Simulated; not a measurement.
# Ionising neptunium step by step, Np²⁴⁺ to Np⁴⁷⁺

The task here is to estimate one member of a computed series from the others.

Program: a radial shooting solver on a logarithmic mesh, Libxc functionals. Level of theory: scalar-relativistic Kohn-Sham, exchange-only LDA, spin-polarised, spherical densities, point nucleus; open shells are filled with parallel spins first. These are calculated values, not measurements, unless marked.

## The atom as given

| Item | Value |
| --- | --- |
| element | neptunium (Z = 93) |
| charges | 24 to 47 |
| first configuration | [Xe] 4f14 5d1 |
| last configuration | [Kr] 4d10 |

Outer shells as boxes (Hund's rule):

Np²⁴⁺
```
[Xe] core
4f [↑↓][↑↓][↑↓][↑↓][↑↓][↑↓][↑↓]
5d [↑ ][  ][  ][  ][  ]
```

Np⁴⁷⁺
```
[Kr] core
4d [↑↓][↑↓][↑↓][↑↓][↑↓]
```

The first run:

Input:

```text
Z 93
configuration [Xe] 4f14 5d1
relativity scalar-relativistic
functional lda,
spin polarised
nucleus point
c 137.035999084
```

Steps of the session up to this table: Np²⁴⁺, [Xe] 4f14 5d1.

One table of the session follows, with a row left open; its other results are not shown here.

It belongs to the step «Np²⁴⁺, [Xe] 4f14 5d1». From the orbitals of this run (lengths in bohr):

| level | <r> | outermost maximum (interpolated) | 90 % within | nodes |
| --- | --- | --- | --- | --- |
| 4f up | 0.3405 | 0.277 | 0.524 | 0 |
| 4f down | 0.3403 | 0.277 | 0.524 | 0 |
| 5s up | ? | ? | ? | ? |
| 5s down | 0.6216 | 0.605 | 0.869 | 4 |
| 5p up | 0.6812 | 0.664 | 0.955 | 3 |
| 5p down | 0.6807 | 0.663 | 0.955 | 3 |
| 5d up | 0.7444 | 0.722 | 1.05 | 2 |
| 5d down | 0.7440 | 0.721 | 1.05 | 2 |

Q: Estimate the row for 5s up from the others.

**Answer.** <r>: 0.6221; outermost maximum (interpolated): 0.606; 90 % within: 0.870; nodes: 4. In the column «<r>» it lies between 5s down (0.6216) and 5p down (0.6807).

Limits of these values: Open shells are spherical and high-spin; term and fine-structure splittings are not resolved.

Run times: 24 timed runs behind this took 0.22 to 0.3 s of wall time each (median 0.23 s), on one thread (processor not recorded).
